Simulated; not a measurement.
**Alloy of LiF and NaF (6 of 32 Li sites exchanged), 64 atoms**

How does this alloy cell relax, and what gap do PBEsol give?

Method: density functional theory, PAW datasets, plane waves.

## 1. The starting cell

64 atoms (32 F, 26 Li, 6 Na); a = 8.252 Å, b = 8.252 Å, c = 8.252 Å, α = 90.00°, β = 90.00°, γ = 90.00°. All atoms were shaken off their sites by about 0.02 Å along each axis.

Plan of the steps: (2) PBEsol cell relaxation at the single k point (¼, ¼, ¼), on 1 × NVIDIA GB300 Max-Q with 8 threads of Arm Neoverse-V2.

## 2. Relaxing cell and atoms with PBEsol

Input file in.yaml:

```yaml
crystal:
  lattice:
    - [8.251700, 0.000000, 0.000000]
    - [0.000000, 8.251700, 0.000000]
    - [0.000000, 0.000000, 8.251700]
  atoms:
    - { symbol: F, position: [0.247400, 0.998865, 0.002382] }
    - { symbol: F, position: [0.254600, 0.997438, 0.501292] }
    - { symbol: F, position: [0.249340, 0.497943, 0.002448] }
    - { symbol: F, position: [0.251211, 0.500669, 0.500684] }
    - { symbol: F, position: [0.744870, 0.003452, 0.000203] }
    - { symbol: F, position: [0.751315, 0.003535, 0.498099] }
    - { symbol: F, position: [0.753619, 0.498429, 0.997763] }
    - { symbol: F, position: [0.751587, 0.501575, 0.498037] }
    - { symbol: F, position: [0.993986, 0.249394, 0.000220] }
    - { symbol: F, position: [0.999642, 0.251989, 0.501742] }
    - { symbol: F, position: [0.001777, 0.749778, 0.002022] }
    - { symbol: F, position: [0.999323, 0.746090, 0.502510] }
    - { symbol: F, position: [0.500486, 0.252773, 0.002122] }
    - { symbol: F, position: [0.502155, 0.250215, 0.500375] }
    - { symbol: F, position: [0.500270, 0.749332, 0.003582] }
    - { symbol: F, position: [0.500638, 0.753015, 0.500506] }
    - { symbol: F, position: [0.000413, 0.998438, 0.252593] }
    - { symbol: F, position: [0.998833, 0.999290, 0.752396] }
    - { symbol: F, position: [0.001162, 0.500617, 0.251591] }
    - { symbol: F, position: [0.002680, 0.501617, 0.751851] }
    - { symbol: F, position: [0.497568, 0.997870, 0.248643] }
    - { symbol: F, position: [0.500981, 0.998155, 0.750720] }
    - { symbol: F, position: [0.501226, 0.498801, 0.253329] }
    - { symbol: F, position: [0.500108, 0.499971, 0.749211] }
    - { symbol: F, position: [0.249272, 0.248371, 0.249306] }
    - { symbol: F, position: [0.250673, 0.247244, 0.749958] }
    - { symbol: F, position: [0.248390, 0.746021, 0.246425] }
    - { symbol: F, position: [0.250964, 0.749012, 0.750024] }
    - { symbol: F, position: [0.752094, 0.243508, 0.252545] }
    - { symbol: F, position: [0.750782, 0.245772, 0.749370] }
    - { symbol: F, position: [0.751396, 0.752901, 0.247932] }
    - { symbol: F, position: [0.747656, 0.751237, 0.753842] }
    - { symbol: Li, position: [0.005743, 0.999632, 0.999736] }
    - { symbol: Li, position: [0.998604, 0.000481, 0.497968] }
    - { symbol: Li, position: [0.001761, 0.494921, 0.003115] }
    - { symbol: Li, position: [0.998731, 0.498339, 0.499650] }
    - { symbol: Li, position: [0.502163, 0.002557, 0.998228] }
    - { symbol: Li, position: [0.500576, 0.500363, 0.000292] }
    - { symbol: Li, position: [0.500656, 0.500071, 0.501891] }
    - { symbol: Li, position: [0.249715, 0.249861, 0.997949] }
    - { symbol: Li, position: [0.246230, 0.253510, 0.499571] }
    - { symbol: Li, position: [0.250442, 0.749983, 0.996597] }
    - { symbol: Li, position: [0.747564, 0.251138, 0.995248] }
    - { symbol: Li, position: [0.753076, 0.254604, 0.498157] }
    - { symbol: Li, position: [0.748790, 0.751127, 0.000117] }
    - { symbol: Li, position: [0.246631, 0.995583, 0.253292] }
    - { symbol: Li, position: [0.245321, 0.001149, 0.749276] }
    - { symbol: Li, position: [0.252568, 0.502356, 0.249012] }
    - { symbol: Li, position: [0.253803, 0.500155, 0.751164] }
    - { symbol: Li, position: [0.746463, 0.000350, 0.248711] }
    - { symbol: Li, position: [0.743885, 0.503119, 0.253052] }
    - { symbol: Li, position: [0.750399, 0.495590, 0.747515] }
    - { symbol: Li, position: [0.000974, 0.249572, 0.250358] }
    - { symbol: Li, position: [0.996097, 0.248935, 0.752138] }
    - { symbol: Li, position: [0.001558, 0.748866, 0.250466] }
    - { symbol: Li, position: [0.501544, 0.247041, 0.250079] }
    - { symbol: Li, position: [0.500526, 0.251395, 0.751229] }
    - { symbol: Li, position: [0.502313, 0.748556, 0.250246] }
    - { symbol: Na, position: [0.496236, 0.999655, 0.501180] }
    - { symbol: Na, position: [0.251900, 0.752367, 0.500261] }
    - { symbol: Na, position: [0.753120, 0.746353, 0.499153] }
    - { symbol: Na, position: [0.744366, 0.001972, 0.751882] }
    - { symbol: Na, position: [0.996260, 0.751036, 0.747510] }
    - { symbol: Na, position: [0.499775, 0.748420, 0.755627] }
  symmetry: { detect: false }
kpoints:
  mp_grid: { grid: [1, 1, 1], shift: [0.25, 0.25, 0.25] }
hamiltonian:
  xc: pbesol
scf:
  occupations: { method: fermi_dirac, width: 0.01 }
relax:
  f_tol: 0.03
  max_steps: 80
  escape_saddle: false
  adjacent_minimum: "off"
  cell: { fix: [shape] }
output:
  forces: true
  eigenvalues: true
  populations: true
```

On the command line:

```console
$ dft run in.yaml --threads 8 --pin off --max-ram 118750MiB --runs-dir r --events-out ev --progress --plain --backend cuda --devices 0,
```

Only the run's report was kept, not its log:

```csv
item,value
plane waves,11123
k points,1
bands,242
electrons,356
SCF iterations of the last step,7
free energy (eV),-39841.7461
E at zero smearing (eV),-39841.7461
Fermi energy (eV),5.083
largest force (eV/Å),0.003 on atom 63
pressure (GPa),0.02
```

Wall time 8.1 s (1 × NVIDIA GB300 Max-Q with 8 threads of Arm Neoverse-V2, shared host); peak host memory 1.8 GiB.

The walk (solves on a freshly chosen basis count as rows, and their energies jump a little):

```csv
accepted step,energy change (eV),largest force component (eV/Å),SCF cycles,pressure (GPa)
1,0.000,1.568,9,2.69
2,-1.009,0.973,6,1.80
3,-1.986,0.053,6,0.20
4,-1.986,0.009,7,-0.04
5,-2.061,0.009,6,0.18
6,-2.056,0.003,7,0.01
7,-2.056,0.003,7,0.02
```

Largest shifts, less the median shift:

| atom | shift (Å) | dx | dy | dz |
| --- | --- | --- | --- | --- |
| F2 | 0.226 | -0.155 | 0.161 | -0.035 |
| F22 | 0.222 | -0.126 | 0.137 | 0.120 |
| F16 | 0.209 | -0.001 | -0.162 | -0.132 |
| F18 | 0.199 | 0.133 | 0.146 | 0.023 |
| Li47 | 0.189 | 0.009 | 0.134 | 0.133 |
| F32 | 0.187 | 0.022 | -0.147 | 0.113 |
| Li34 | 0.175 | 0.048 | 0.140 | -0.093 |
| F6 | 0.173 | 0.114 | 0.093 | -0.092 |

|  | before | after | change |
| --- | --- | --- | --- |
| a (Å) | 8.252 | 8.315 | +0.76 % |
| b (Å) | 8.252 | 8.315 | +0.76 % |
| c (Å) | 8.252 | 8.315 | +0.76 % |
| volume (Å³/atom) | 8.779 | 8.982 | +2.31 % |

Bond lengths by pair after relaxation (within a distance cut, which drops stretched bonds):

```
pair  count  mean (Å)  spread (Å)  least   most
F–Li    152     2.052       0.069  1.883  2.177
F–Na     36     2.179       0.061  2.069  2.259
```

Spacing of the frontier levels at the single k point (¼, ¼, ¼): 8.37 eV (0.897 to 9.268 eV).

## 3. Results

```
             level         time  top filled to lowest empty (eV)
PBEsol, relaxation  8.1 s (GPU)                             8.37
```

| quantity | value |
| --- | --- |
| relaxation | 7 recorded steps, 2.06 eV gained |
| largest shift | 0.23 Å (F2) |
| relaxed cell | a = 8.315 Å, b = 8.315 Å, c = 8.315 Å, α = 90.00°, β = 90.00°, γ = 90.00° |
| mean bonds | F–Li 2.052, F–Na 2.179 Å |

**In words.** Relaxation gains 2.06 eV, with shifts up to 0.23 Å (F2), while the volume changes by +2.3 %. The mean lengths of the listed bonds run from F–Li 2.05 Å to F–Na 2.18 Å. With one k point the spacing samples only the states that fold onto it, so it can exceed the gap over the zone.
